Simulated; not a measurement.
# Cl₂GeH₂O (built from SMILES O.[Cl][Ge][Cl]): a barrier at many levels of theory

How high is the barrier of this step (Cl3–H4 formed, Ge1–Cl3 broken, H4–O5 broken), and how far do cheaper methods land from CCSD(T)?

Program: an electronic-structure code, Gaussian basis. Level of theory: single points in def2-TZVPP on PBE0-D4/def2-TZVP structures. These are calculated values, not measurements.

Levels: SPW92, PBE-D4, BLYP-D4, r2SCAN-D4, B97M-V, PBE0-D4, B3LYP-D4, r2SCAN0-D4, BHLYP-D4, CAM-B3LYP-D4, wB97X-V, wB97M-V, B2PLYP, PBE-QIDH, RPA on PBE, Hartree-Fock, MP2, CCSD, CCSD(T). The reference is CCSD(T) at the basis limit, from triple and quadruple zeta. Zero-point energies come from PBE0-D4 vibrations.

Correlated methods freeze the cores. Filled d shells of the heavier atoms are correlated. B3LYP uses VWN-RPA correlation. B2PLYP carries no dispersion term here.

13 further runs of the same task are left out: 13 set aside as unsound or not needed.

### Step 1. Start, saddle and end, as given

Charge 0, multiplicity 1. The folders r, ts and p hold the start, the saddle and the end; their coordinates stand in the first inputs.

```
   pair  r (Å)  ts (Å)  p (Å)
 Cl3–H4  2.582   1.399  1.300
Ge1–Cl3  2.242   2.758  4.385
  H4–O5  0.969   1.460  1.834
```

### Step 2. wB97M-V/def2-TZVPP

The input, r/in.yaml:

```yaml
crystal:
  periodic: [false, false, false]
  atoms:
    - {symbol: Ge, position_ang: [-0.473179, -1.317621, 0.087152]}
    - {symbol: Cl, position_ang: [1.762012, -1.238279, -0.066816]}
    - {symbol: Cl, position_ang: [-1.008344, -0.362043, -1.869239]}
    - {symbol: H, position_ang: [-0.606544, 1.275258, 0.085978]}
    - {symbol: O, position_ang: [-0.317209, 0.762575, 0.855565]}
    - {symbol: H, position_ang: [0.643165, 0.880109, 0.907361]}
basis:
  gaussian: {orbitals: def2-TZVPP}
hamiltonian: {xc: {name: wB97M-V}}
```

The input, ts/in.yaml:

```yaml
crystal:
  periodic: [false, false, false]
  atoms:
    - {symbol: Ge, position_ang: [-0.286000, -1.244672, 0.406133]}
    - {symbol: Cl, position_ang: [1.882768, -1.341694, 0.013975]}
    - {symbol: Cl, position_ang: [-1.136434, 0.264335, -1.739547]}
    - {symbol: H, position_ang: [-0.767951, 0.804431, -0.502871]}
    - {symbol: O, position_ang: [-0.291943, 0.581486, 0.859596]}
    - {symbol: H, position_ang: [0.599461, 0.936113, 0.962714]}
basis:
  gaussian: {orbitals: def2-TZVPP}
hamiltonian: {xc: {name: wB97M-V}}
```

The input, p/in.yaml:

```yaml
crystal:
  periodic: [false, false, false]
  atoms:
    - {symbol: Ge, position_ang: [0.316469, -1.617337, 0.393827]}
    - {symbol: Cl, position_ang: [2.146731, -1.492035, 1.606201]}
    - {symbol: Cl, position_ang: [-2.199121, 1.355775, -1.622306]}
    - {symbol: H, position_ang: [-1.205893, 0.913015, -0.909837]}
    - {symbol: O, position_ang: [0.133503, 0.135561, 0.072350]}
    - {symbol: H, position_ang: [0.808211, 0.705020, 0.459764]}
basis:
  gaussian: {orbitals: def2-TZVPP}
hamiltonian: {xc: {name: wB97M-V}}
```

No record of the launch command was kept for these runs.

Further steps of the session: CCSD(T)/def2-TZVPP; MP2/def2-QZVPP; Vibrations of the start structure; Vibrations of the end structure.

What does the calculation give? Wanted: barrier, CCSD(T)/CBS; reverse barrier, CCSD(T)/CBS; step energy, CCSD(T)/CBS; barrier with zero-point energy; step energy with zero-point energy; imaginary mode at the saddle; largest T1 diagnostic.

**Answer**, as computed:

| quantity | value |
| --- | --- |
| barrier, CCSD(T)/CBS | 87.4 kJ/mol |
| reverse barrier, CCSD(T)/CBS | 24.1 kJ/mol |
| step energy, CCSD(T)/CBS | +63.3 kJ/mol |
| barrier with zero-point energy | 74.9 kJ/mol |
| step energy with zero-point energy | +53.4 kJ/mol |
| imaginary mode at the saddle | 335i cm⁻¹ |
| largest T1 diagnostic | 0.013 |

What this shows: The functionals run from wB97X-V, off by +0.5 kJ/mol, to SPW92, off by -23.5 kJ/mol, against CCSD(T)/CBS. By rung, the mean size of the error is: LDA 23.5, GGA 13.3, meta-GGA 4.7, hybrid 4.0, range-separated hybrid 1.9, double hybrid 2.4 kJ/mol. PBE-D4 gives a barrier 13.7 kJ/mol too low, outside chemical accuracy (1 kcal/mol, 4.2 kJ/mol). The barrier rises with the share of exact exchange, from BLYP-D4 through B3LYP-D4 to BHLYP-D4 (-12.8, -3.8, +8.8 kJ/mol). Hartree-Fock, with no correlation, is off by +28.4 kJ/mol. Zero-point motion lowers the barrier by 12.6 kJ/mol.

Run times: 97 of the runs behind this (inputs of 2 to 6 atoms) took 0.1 to 92 s of wall time each (median 2.7 s), on 4 threads (processor not recorded). Among them: CCSD(T)/def2-QZVPP (2 atoms), 0.6 s; B3LYP-D4/def2-TZVPP (5 runs, 2 to 6 atoms), 0.15 to 2.6 s each; PBE0-D4/def2-TZVPP (5 runs, 2 to 6 atoms), 0.15 to 3 s each; wB97X-V/def2-TZVPP (5 runs, 2 to 6 atoms), 0.4 to 7 s each; MP2/def2-QZVPP (4 runs, 4 to 6 atoms), 4.1 to 15 s each; PBE0-D4/def2-TZVP (2 runs, 6 atoms), 37 to 92 s each. This isn't a like-for-like benchmark. The program was a development build.
